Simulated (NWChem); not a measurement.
Molecule: C$_{3}$H$_{7}$O, doublet; SMILES C[C](C)O

```xyz
11

C     -0.6654    -1.3104     0.0317
C      0.0251    -0.0111    -0.2202
C     -0.6533     1.2983     0.0376
O      1.3817    -0.0814     0.0463
H     -0.7801    -1.5261     1.1103
H     -1.6679    -1.3086    -0.4098
H     -0.0960    -2.1401    -0.4025
H     -0.1158     2.1332    -0.4364
H     -0.7274     1.5350     1.1164
H     -1.6719     1.2963    -0.3647
H      1.7675     0.7999    -0.0782
```
Atoms are numbered in this order, from 1.

Computed with NWChem. Spin-unrestricted. Coordinates come from a B3LYP/6-31G* (spherical d), spin-unrestricted optimisation. No stability test was run on the SCF state. Level PBE/def2-SVP: energy and gradient; each run changes one setting, and changes count from the defaults (medium grid, exact Coulomb integrals, symmetry on).

**Question.** Which setting moves the energy most, and by about how much (defaults; coarse grid; Coulomb fitting, Ahlrichs set; tight SCF thresholds and tolerances; Becke weights)?

**Answer.** Coulomb fitting, Ahlrichs set, by about 600 μHa.
```json
[
 {"setting": "defaults", "size of the energy change (μHa)": "< 10", "largest change of a gradient component (μHa/bohr)": "< 30", "time, defaults = 1 (rough)": "about 1"},
 {"setting": "Becke weights", "size of the energy change (μHa)": "< 10", "largest change of a gradient component (μHa/bohr)": "40", "time, defaults = 1 (rough)": "about 1"},
 {"setting": "coarse grid", "size of the energy change (μHa)": "30", "largest change of a gradient component (μHa/bohr)": "200", "time, defaults = 1 (rough)": "0.4"},
 {"setting": "Coulomb fitting, Ahlrichs set", "size of the energy change (μHa)": "600", "largest change of a gradient component (μHa/bohr)": "100", "time, defaults = 1 (rough)": "0.3"},
 {"setting": "tight SCF thresholds and tolerances", "size of the energy change (μHa)": "< 10", "largest change of a gradient component (μHa/bohr)": "< 30", "time, defaults = 1 (rough)": "about 1"}
]
```
